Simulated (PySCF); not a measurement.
# CH₅B₂FOS: core binding energies at several levels of theory, part 3 of 4

PySCF 2.14.0. Atoms count from 0.

## Step 7: Core holes by ΔSCF: HF, X2C

The job: settings as JSON, then the geometry in Å.

```
{"job": {"kind": "xps", "xc": "HF"}, "charge": 0, "multiplicity": 1}
B      2.916890     0.020510     0.384196
O      1.595283     0.202902     0.321952
B      0.269074     0.353061     0.276593
S     -0.774672    -1.102293     0.028331
C     -2.412518    -0.329876     0.143782
F     -2.746028    -0.024521     1.423824
H      3.557069     0.073683    -0.641319
H      3.423146    -0.189727     1.462824
H     -0.229608     1.447578     0.383506
H     -3.128296    -1.063579    -0.258703
H     -2.432209     0.586868    -0.464845
```

With the program's defaults for keys left out, this is: delta-SCF UKS HF, pcX-2 on the ionised atom, pcseg-1 elsewhere, spin-free X2C.

The program printed:

```text
ground state, core basis on atom 0 (B), 144 functions
  cycle   1  E = -662.97440226  |g| = 7.15e-01
  cycle   2  E = -663.07811366  |g| = 4.15e-01
  cycle   3  E = -663.11160423  |g| = 6.91e-02
  cycle   4  E = -663.11338693  |g| = 2.07e-02
  cycle   5  E = -663.11354098  |g| = 5.53e-03
  cycle   6  E = -663.11355798  |g| = 1.86e-03
  cycle   7  E = -663.11356025  |g| = 6.90e-04
  cycle   8  E = -663.11356051  |g| = 1.92e-04
  E(ground) = -663.11356051 Eh
hole in B 1s of atom 0
  cycle   1  E = -655.45987030  |g| = 1.14e+00
  cycle   2  E = -655.74624460  |g| = 4.57e-01
  cycle   3  E = -655.83289142  |g| = 1.45e-01
  cycle   4  E = -655.84200914  |g| = 4.39e-02
  cycle   5  E = -655.84317027  |g| = 1.62e-02
  cycle   6  E = -655.84367737  |g| = 1.11e-02
  cycle   7  E = -655.84408165  |g| = 8.28e-03
  cycle   8  E = -655.84446869  |g| = 7.09e-03
  cycle   9  E = -655.84486377  |g| = 9.14e-03
  cycle  10  E = -655.84478965  |g| = 5.44e-03
  cycle  11  E = -655.84503176  |g| = 4.45e-03
  cycle  12  E = -655.84557636  |g| = 1.02e-02
  cycle  13  E = -655.84522826  |g| = 2.57e-03
  cycle  14  E = -655.84534325  |g| = 4.47e-03
  cycle  15  E = -655.84528451  |g| = 2.99e-03
  cycle  16  E = -655.84523963  |g| = 1.26e-03
  cycle  17  E = -655.84523376  |g| = 5.48e-04
  cycle  18  E = -655.84523353  |g| = 2.21e-04
  E(ion) = -655.84523353 Eh   <S^2> = 0.8936   hole on atom = 1.000   binding energy = 197.781 eV
ground state, core basis on atom 1 (O), 144 functions
  cycle   1  E = -663.15073543  |g| = 3.67e-02
  cycle   2  E = -663.15086596  |g| = 7.76e-03
  cycle   3  E = -663.15087539  |g| = 4.90e-03
  cycle   4  E = -663.15087922  |g| = 4.44e-04
  E(ground) = -663.15087922 Eh
hole in O 1s of atom 1
  cycle   1  E = -642.54026056  |g| = 2.21e+00
  cycle   2  E = -643.08596951  |g| = 1.13e+00
  cycle   3  E = -643.35509269  |g| = 9.67e-02
  cycle   4  E = -643.35798889  |g| = 2.02e-02
  cycle   5  E = -643.35829620  |g| = 1.04e-02
  cycle   6  E = -643.35838669  |g| = 3.86e-03
  cycle   7  E = -643.35839905  |g| = 1.18e-03
  cycle   8  E = -643.35840022  |g| = 4.11e-04
  E(ion) = -643.35840022 Eh   <S^2> = 0.7659   hole on atom = 1.000   binding energy = 538.581 eV
ground state, core basis on atom 2 (B), 144 functions
  cycle   1  E = -663.11568331  |g| = 5.10e-02
  cycle   2  E = -663.11598424  |g| = 3.14e-02
  cycle   3  E = -663.11615318  |g| = 3.25e-03
  cycle   4  E = -663.11615654  |g| = 6.87e-04
  cycle   5  E = -663.11615678  |g| = 2.73e-04
  E(ground) = -663.11615678 Eh
hole in B 1s of atom 2
  cycle   1  E = -655.43747591  |g| = 1.15e+00
  cycle   2  E = -655.65713361  |g| = 6.26e-01
  cycle   3  E = -655.82766934  |g| = 1.57e-01
  cycle   4  E = -655.84050562  |g| = 2.46e-02
  cycle   5  E = -655.84174643  |g| = 1.79e-02
  cycle   6  E = -655.84667862  |g| = 4.68e-02
  cycle   7  E = -655.84254232  |g| = 2.08e-02
  cycle   8  E = -655.84222454  |g| = 2.24e-02
  cycle   9  E = -655.84204711  |g| = 1.82e-02
  cycle  10  E = -655.84238567  |g| = 1.80e-02
  cycle  11  E = -655.84216946  |g| = 9.28e-03
  cycle  12  E = -655.84313709  |g| = 2.39e-02
  cycle  13  E = -655.84170958  |g| = 3.52e-02
  cycle  14  E = -655.84180365  |g| = 3.12e-02
  cycle  15  E = -655.84199481  |g| = 2.10e-02
  cycle  16  E = -655.84215400  |g| = 4.87e-03
  cycle  17  E = -655.84217543  |g| = 2.15e-03
  cycle  18  E = -655.84216448  |g| = 1.34e-03
  cycle  19  E = -655.84216542  |g| = 4.61e-04
  E(ion) = -655.84216542 Eh   <S^2> = 0.8103   hole on atom = 1.000   binding energy = 197.935 eV
ground state, core basis on atom 3 (S), 155 functions
  cycle   1  E = -663.25515371  |g| = 9.92e-02
  cycle   2  E = -663.25538836  |g| = 9.85e-03
  cycle   3  E = -663.25540207  |g| = 4.10e-03
  cycle   4  E = -663.25540547  |g| = 1.30e-03
  cycle   5  E = -663.25540610  |g| = 4.27e-04
  E(ground) = -663.25540610 Eh
hole in S 1s of atom 3
  cycle   1  E = -571.00875987  |g| = 5.05e+00
  cycle   2  E = -572.04541717  |g| = 1.14e+00
  cycle   3  E = -572.18088242  |g| = 1.33e-01
  cycle   4  E = -572.18569486  |g| = 3.42e-02
  cycle   5  E = -572.18612259  |g| = 8.26e-03
  cycle   6  E = -572.18616524  |g| = 3.26e-03
  cycle   7  E = -572.18617880  |g| = 1.58e-03
  cycle   8  E = -572.18618370  |g| = 8.36e-04
  cycle   9  E = -572.18618548  |g| = 3.92e-04
  E(ion) = -572.18618548 Eh   <S^2> = 0.7539   hole on atom = 1.000   binding energy = 2478.120 eV
hole in S 2p of atom 3
  cycle   1  E = -656.61279652  |g| = 1.49e+00
  cycle   2  E = -656.97600149  |g| = 5.39e-01
  cycle   3  E = -657.03235347  |g| = 4.31e-02
  cycle   4  E = -657.03329641  |g| = 2.28e-02
  cycle   5  E = -657.03358376  |g| = 8.62e-03
  cycle   6  E = -657.03370545  |g| = 4.96e-03
  cycle   7  E = -657.03376137  |g| = 2.48e-03
  cycle   8  E = -657.03377877  |g| = 1.07e-03
  cycle   9  E = -657.03378185  |g| = 4.32e-04
  E(ion) = -657.03378185 Eh   <S^2> = 0.7655   hole on atom = 1.001   binding energy = 169.299 eV
  2p3/2 = 168.889 eV   2p1/2 = 170.072 eV
ground state, core basis on atom 4 (C), 144 functions
  cycle   1  E = -663.12353031  |g| = 3.22e-02
  cycle   2  E = -663.12367946  |g| = 7.20e-03
  cycle   3  E = -663.12369172  |g| = 3.32e-03
  cycle   4  E = -663.12369462  |g| = 7.45e-04
  cycle   5  E = -663.12369493  |g| = 2.87e-04
  E(ground) = -663.12369493 Eh
hole in C 1s of atom 4
  cycle   1  E = -651.76298039  |g| = 1.48e+00
  cycle   2  E = -652.05773103  |g| = 8.83e-01
  cycle   3  E = -652.30942439  |g| = 1.52e-01
  cycle   4  E = -652.31901170  |g| = 4.40e-02
  cycle   5  E = -652.32017716  |g| = 2.11e-02
  cycle   6  E = -652.32093606  |g| = 1.34e-02
  cycle   7  E = -652.32147174  |g| = 6.72e-03
  cycle   8  E = -652.32162164  |g| = 3.13e-03
  cycle   9  E = -652.32164621  |g| = 1.58e-03
  cycle  10  E = -652.32165155  |g| = 7.40e-04
  cycle  11  E = -652.32165297  |g| = 3.53e-04
  E(ion) = -652.32165297 Eh   <S^2> = 0.8127   hole on atom = 1.000   binding energy = 293.939 eV
ground state, core basis on atom 5 (F), 144 functions
  cycle   1  E = -663.17287016  |g| = 3.90e-02
  cycle   2  E = -663.17296737  |g| = 8.76e-03
  cycle   3  E = -663.17297726  |g| = 4.75e-03
  cycle   4  E = -663.17298051  |g| = 5.91e-04
  cycle   5  E = -663.17298070  |g| = 1.71e-04
  E(ground) = -663.17298070 Eh
hole in F 1s of atom 5
  cycle   1  E = -636.85033513  |g| = 2.56e+00
  cycle   2  E = -637.51230814  |g| = 1.18e+00
  cycle   3  E = -637.74287211  |g| = 8.58e-02
  cycle   4  E = -637.74501433  |g| = 1.85e-02
  cycle   5  E = -637.74528147  |g| = 7.89e-03
  cycle   6  E = -637.74533434  |g| = 2.86e-03
  cycle   7  E = -637.74534094  |g| = 1.04e-03
  cycle   8  E = -637.74534204  |g| = 4.70e-04
  E(ion) = -637.74534204 Eh   <S^2> = 0.7618   hole on atom = 1.000   binding energy = 691.921 eV
```

Run time: 35 s. Hardware: 1 thread of Arm Neoverse V1, shared host; peak memory 0.54 GiB.

The holes in one table. −ε is the ground-state orbital energy:

```
     hole  stands for                environment  ΔSCF (eV; 2p as the shell's mean)  −ε (eV)   ⟨S²⟩
B1s on B0          B0     boron bonded to O, 2 H                  197.78 (doubtful)    208.3  0.894
O1s on O1          O1       oxygen bonded to 2 B                             538.58    560.8  0.766
B1s on B2          B2    boron bonded to O, S, H                             197.94    208.9  0.810
S1s on S3          S3      sulfur bonded to C, B                            2478.12   2510.2  0.754
S2p on S3          S3      sulfur bonded to C, B                             169.28    180.7  0.766
C1s on C4          C4  sp3 CH2 bonded to F and S                             293.94    309.1  0.813
F1s on F5          F5  fluorine on an sp3 carbon                             691.92    716.3  0.762
```

Doubtful: the ion did not converge, its hole moved, or its ⟨S²⟩ is well above 0.75.

With the spin-orbit splitting: S3 2p3/2 168.89, 2p1/2 170.07 eV. The table gives each 2p level as the mean over the whole 2p shell (two parts 2p3/2, one part 2p1/2), which differs a little from the single hole in the log.

## Step 8: X-ray photoelectron lines: SCAN, X2C

Settings changed since step 7:

```diff
@@ -1,2 +1,2 @@
-{"job": {"kind": "xps", "xc": "HF"}, "charge": 0, "multiplicity": 1}
+{"job": {"kind": "xps", "basis": "pcX-1"}, "charge": 0, "multiplicity": 1}
 B      2.916890     0.020510     0.384196
```

Method: delta-SCF UKS SCAN, pcX-1 on the ionised atom, pcseg-1 elsewhere, spin-free X2C.

The program printed:

```text
ground state, core basis on atom 0 (B), 123 functions
  cycle   1  E = -665.05234753  |g| = 6.67e-01
  cycle   2  E = -664.78110708  |g| = 1.37e+00
  cycle   3  E = -665.12772803  |g| = 1.66e-01
  cycle   4  E = -665.13316938  |g| = 6.74e-02
  cycle   5  E = -665.13401877  |g| = 1.41e-02
  cycle   6  E = -665.13406135  |g| = 5.10e-03
  cycle   7  E = -665.13406773  |g| = 1.66e-03
  cycle   8  E = -665.13406738  |g| = 6.75e-04
  cycle   9  E = -665.13406973  |g| = 1.48e-04
  E(ground) = -665.15430633 Eh
hole in B 1s of atom 0
  cycle   1  E = -657.48294698  |g| = 1.15e+00
  cycle   2  E = -655.73030620  |g| = 1.79e+00
  cycle   3  E = -657.63114064  |g| = 6.26e-01
  cycle   4  E = -657.83869036  |g| = 3.12e-01
  cycle   5  E = -657.84998482  |g| = 2.74e-01
  cycle   6  E = -657.88419175  |g| = 3.52e-02
  cycle   7  E = -657.88502149  |g| = 1.91e-02
  cycle   8  E = -657.88530363  |g| = 1.48e-02
  cycle   9  E = -657.88547722  |g| = 9.22e-03
  cycle  10  E = -657.88557181  |g| = 3.73e-03
  cycle  11  E = -657.88559716  |g| = 2.82e-03
  cycle  12  E = -657.88560654  |g| = 6.99e-04
  cycle  13  E = -657.88560563  |g| = 2.32e-04
  E(ion) = -657.90629507 Eh   <S^2> = 0.9021   hole on atom = 1.000   binding energy = 197.228 eV
ground state, core basis on atom 1 (O), 123 functions
  cycle   1  E = -665.13876141  |g| = 3.37e-02
  cycle   2  E = -665.13832271  |g| = 5.68e-02
  cycle   3  E = -665.13888146  |g| = 7.40e-03
  cycle   4  E = -665.13889055  |g| = 2.45e-03
  cycle   5  E = -665.13889368  |g| = 2.73e-04
  E(ground) = -665.15412576 Eh
hole in O 1s of atom 1
  cycle   1  E = -644.48717662  |g| = 2.23e+00
  cycle   2  E = -643.80742414  |g| = 2.24e+00
  cycle   3  E = -645.12598782  |g| = 5.59e-01
  cycle   4  E = -645.12037801  |g| = 5.20e-01
  cycle   5  E = -645.30391107  |g| = 7.14e-02
  cycle   6  E = -645.30596857  |g| = 4.35e-02
  cycle   7  E = -645.30678161  |g| = 9.67e-03
  cycle   8  E = -645.30682506  |g| = 2.85e-03
  cycle   9  E = -645.30682934  |g| = 1.41e-03
  cycle  10  E = -645.30682919  |g| = 4.12e-04
  E(ion) = -645.32375291 Eh   <S^2> = 0.7608   hole on atom = 1.000   binding energy = 539.612 eV
ground state, core basis on atom 2 (B), 123 functions
  cycle   1  E = -665.13392196  |g| = 4.19e-02
  cycle   2  E = -665.13322103  |g| = 7.16e-02
  cycle   3  E = -665.13418723  |g| = 8.20e-03
  cycle   4  E = -665.13419373  |g| = 5.08e-03
  cycle   5  E = -665.13420225  |g| = 6.16e-04
  cycle   6  E = -665.13420387  |g| = 2.55e-04
  E(ground) = -665.15403544 Eh
hole in B 1s of atom 2
  cycle   1  E = -657.46496427  |g| = 1.17e+00
  cycle   2  E = -655.70615744  |g| = 1.98e+00
  cycle   3  E = -657.75902854  |g| = 4.31e-01
  cycle   4  E = -657.86712045  |g| = 1.68e-01
  cycle   5  E = -657.87831546  |g| = 9.76e-02
  cycle   6  E = -657.88194390  |g| = 3.36e-02
  cycle   7  E = -657.88206985  |g| = 2.73e-02
  cycle   8  E = -657.88259061  |g| = 8.42e-03
  cycle   9  E = -657.88266559  |g| = 4.14e-03
  cycle  10  E = -657.88268161  |g| = 2.85e-03
  cycle  11  E = -657.88268767  |g| = 3.91e-04
  E(ion) = -657.90388061 Eh   <S^2> = 0.8191   hole on atom = 1.000   binding energy = 197.287 eV
ground state, core basis on atom 3 (S), 135 functions
  cycle   1  E = -665.28053195  |g| = 2.60e-01
  cycle   2  E = -665.28049321  |g| = 3.36e-02
  cycle   3  E = -665.28010388  |g| = 4.98e-02
  cycle   4  E = -665.28080707  |g| = 6.09e-03
  cycle   5  E = -665.28080764  |g| = 5.20e-03
  cycle   6  E = -665.28081360  |g| = 5.48e-04
  cycle   7  E = -665.28081417  |g| = 1.19e-04
  E(ground) = -665.28421683 Eh
hole in S 1s of atom 3
  cycle   1  E = -573.03397031  |g| = 5.08e+00
  cycle   2  E = -572.53861096  |g| = 2.40e+00
  cycle   3  E = -569.83727109  |g| = 2.11e+00
  cycle   4  E = -574.14756962  |g| = 4.35e-01
  cycle   5  E = -574.18826689  |g| = 3.90e-01
  cycle   6  E = -574.24670117  |g| = 8.83e-02
  cycle   7  E = -574.24928924  |g| = 4.31e-02
  cycle   8  E = -574.24995608  |g| = 1.35e-02
  cycle   9  E = -574.25001735  |g| = 4.14e-03
  cycle  10  E = -574.25002440  |g| = 1.43e-03
  cycle  11  E = -574.25002519  |g| = 4.64e-04
  E(ion) = -574.24585963 Eh   <S^2> = 0.7513   hole on atom = 1.000   binding energy = 2477.280 eV
hole in S 2p of atom 3
  cycle   1  E = -658.58258215  |g| = 1.51e+00
  cycle   2  E = -658.35306094  |g| = 1.37e+00
  cycle   3  E = -658.90905772  |g| = 5.16e-01
  cycle   4  E = -659.01220332  |g| = 1.79e-01
  cycle   5  E = -659.02067597  |g| = 7.35e-02
  cycle   6  E = -659.02281605  |g| = 3.26e-02
  cycle   7  E = -659.02320255  |g| = 9.97e-03
  cycle   8  E = -659.02323802  |g| = 4.17e-03
  cycle   9  E = -659.02324554  |g| = 1.06e-03
  cycle  10  E = -659.02324539  |g| = 4.69e-04
  E(ion) = -659.03385818 Eh   <S^2> = 0.7545   hole on atom = 1.001   binding energy = 170.081 eV
  2p3/2 = 169.518 eV   2p1/2 = 170.751 eV
ground state, core basis on atom 4 (C), 123 functions
  cycle   1  E = -665.13391363  |g| = 4.99e-02
  cycle   2  E = -665.13304312  |g| = 7.34e-02
  cycle   3  E = -665.13448292  |g| = 7.68e-03
  cycle   4  E = -665.13449396  |g| = 4.54e-03
  cycle   5  E = -665.13449780  |g| = 1.78e-03
  cycle   6  E = -665.13449852  |g| = 1.79e-04
  E(ground) = -665.15259566 Eh
hole in C 1s of atom 4
  cycle   1  E = -653.77107438  |g| = 1.50e+00
  cycle   2  E = -650.13833064  |g| = 2.68e+00
  cycle   3  E = -650.89007113  |g| = 2.25e+00
  cycle   4  E = -654.25431975  |g| = 4.34e-01
  cycle   5  E = -654.29730125  |g| = 3.08e-01
  cycle   6  E = -654.32729053  |g| = 1.07e-01
  cycle   7  E = -654.33173008  |g| = 2.89e-02
  cycle   8  E = -654.33209217  |g| = 8.37e-03
  cycle   9  E = -654.33214602  |g| = 2.96e-03
  cycle  10  E = -654.33215319  |g| = 2.23e-03
  cycle  11  E = -654.33215714  |g| = 7.14e-04
  cycle  12  E = -654.33215726  |g| = 1.71e-04
  E(ion) = -654.35218103 Eh   <S^2> = 0.7776   hole on atom = 1.000   binding energy = 293.894 eV
ground state, core basis on atom 5 (F), 123 functions
  cycle   1  E = -665.13037930  |g| = 4.71e-02
  cycle   2  E = -665.13003041  |g| = 5.10e-02
  cycle   3  E = -665.13067434  |g| = 1.27e-02
  cycle   4  E = -665.13071189  |g| = 5.04e-03
  cycle   5  E = -665.13071961  |g| = 1.63e-03
  cycle   6  E = -665.13071911  |g| = 2.52e-04
  E(ground) = -665.15138318 Eh
hole in F 1s of atom 5
  cycle   1  E = -638.78716608  |g| = 2.57e+00
  cycle   2  E = -637.14754591  |g| = 2.54e+00
  cycle   3  E = -636.52656722  |g| = 1.78e+00
  cycle   4  E = -639.57210577  |g| = 4.25e-01
  cycle   5  E = -639.62388057  |g| = 3.00e-01
  cycle   6  E = -639.65352788  |g| = 1.30e-01
  cycle   7  E = -639.66086314  |g| = 1.56e-02
  cycle   8  E = -639.66098903  |g| = 5.54e-03
  cycle   9  E = -639.66100437  |g| = 2.30e-03
  cycle  10  E = -639.66100892  |g| = 4.72e-04
  E(ion) = -639.68843831 Eh   <S^2> = 0.7571   hole on atom = 1.000   binding energy = 692.882 eV
```

Wall time 33 s (1 thread of Arm Neoverse V1, shared host); peak memory 0.54 GiB.

Binding energies by hole, beside the orbital energy of the ground state; the difference holds orbital relaxation and, for a density functional, its self-interaction error:

```
     hole  stands for                environment  ΔSCF (eV; 2p as the shell's mean)  −ε (eV)   ⟨S²⟩
B1s on B0          B0     boron bonded to O, 2 H                  197.23 (doubtful)    181.3  0.902
O1s on O1          O1       oxygen bonded to 2 B                             539.61    517.9  0.761
B1s on B2          B2    boron bonded to O, S, H                             197.29    181.7  0.819
S1s on S3          S3      sulfur bonded to C, B                            2477.28   2415.2  0.751
S2p on S3          S3      sulfur bonded to C, B                             169.93    158.4  0.754
C1s on C4          C4  sp3 CH2 bonded to F and S                             293.89    276.8  0.778
F1s on F5          F5  fluorine on an sp3 carbon                             692.88    666.3  0.757
```

Doubtful: the ion did not converge, its hole moved, or its ⟨S²⟩ is well above 0.75.

With the spin-orbit splitting: S3 2p3/2 169.52, 2p1/2 170.75 eV. The table gives each 2p level as the mean over the whole 2p shell (two parts 2p3/2, one part 2p1/2), which differs a little from the single hole in the log.

(Part 3 of 4 ends here.)
